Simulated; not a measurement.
Debugging an active-space calculation of BrMg (charge +1) (unnamed code through its Python package).

`cas_brmg.py`
```python
"""Static correlation in BrMg(+): natural occupations of an active space."""

import dft as az

BASIS = "def2-SVP"
CHARGE = 1
KGRID = (2, 2, 2)

geometry_ang = [
    ("Mg", (0.0, 0.0, 0.0)),
    ("Br", (0.0, 0.0, 2.57)),
]
geometry = az.Crystal.molecule()
for symbol, xyz in geometry_ang:
    geometry = geometry.atom(symbol, xyz)

base = (
    geometry.calculation()
    .basis(gaussian=BASIS)
    .charge(CHARGE)
    .kpoints(*KGRID)
    .correlation(active_electrons=2, active_orbitals=2)
)
for method in ["sc_nevpt2"]:
    rep = (base if method is None else base.correlation(method)).run(threads=1).report
    space = rep["configurations"]
    state = space["states"][0]
    print(method or "casscf", f"total {rep['free_energy_ev'] / 27.211386246:.6f} Ha, active-space state {state['energy']['hartree']:.6f} Ha, mean field {rep['reference_energy_ev'] / 27.211386246:.6f} Ha")
    print("  determinants", state["n_determinants"], " natural occupations", [round(n, 3) for n in space["natural_occupations"]])
print("effectively unpaired electrons, sum of min(n, 2 - n):", round(sum(min(n, 2 - n) for n in space["natural_occupations"]), 3))
```

Output of `python cas_brmg.py`:
```text
Traceback (most recent call last):
  File "cas_brmg.py", line 25, in <module>
    rep = (base if method is None else base.correlation(method)).run(threads=1).report
          ~~~~~~~~~~~~~~~~~~~~~~~~~~~~~~~~~~~~~~~~~~~~~~~~~~~~~~~~~~^^^^^^^^^^^
  ...
dft.RefusalError: invalid value for `basis.gaussian`: such a run doesn't read kpoints; remove what it names
```
(Library frames cut from the traceback.)

What is wrong, and how is it mended?

The fault: a molecule in a Gaussian basis takes no k-points. The correction:

```diff
--- before
+++ after
@@ -6,3 +6,2 @@
 CHARGE = 1
-KGRID = (2, 2, 2)
 
@@ -20,3 +19,2 @@
     .charge(CHARGE)
-    .kpoints(*KGRID)
     .correlation(active_electrons=2, active_orbitals=2)
```

With that change:

```console
$ python cas_brmg.py
sc_nevpt2 total -2771.671787 Ha, active-space state -2771.430448 Ha, mean field -2771.417685 Ha
  determinants 4  natural occupations [1.952, 0.048]
effectively unpaired electrons, sum of min(n, 2 - n): 0.096
```

Total energies depend on the basis set; only differences at equal settings carry meaning. The geometry is a force-field or estimated start, not a minimum of this method, and the basis set is short of its limit. The active space starts as a window about the frontier orbitals and is then optimised, not chosen by chemistry. The spin state was assumed, and another may lie lower. Timing: 2.2 s on 1 thread of Arm Neoverse V2, on a shared host, peak memory 0.17 GiB.
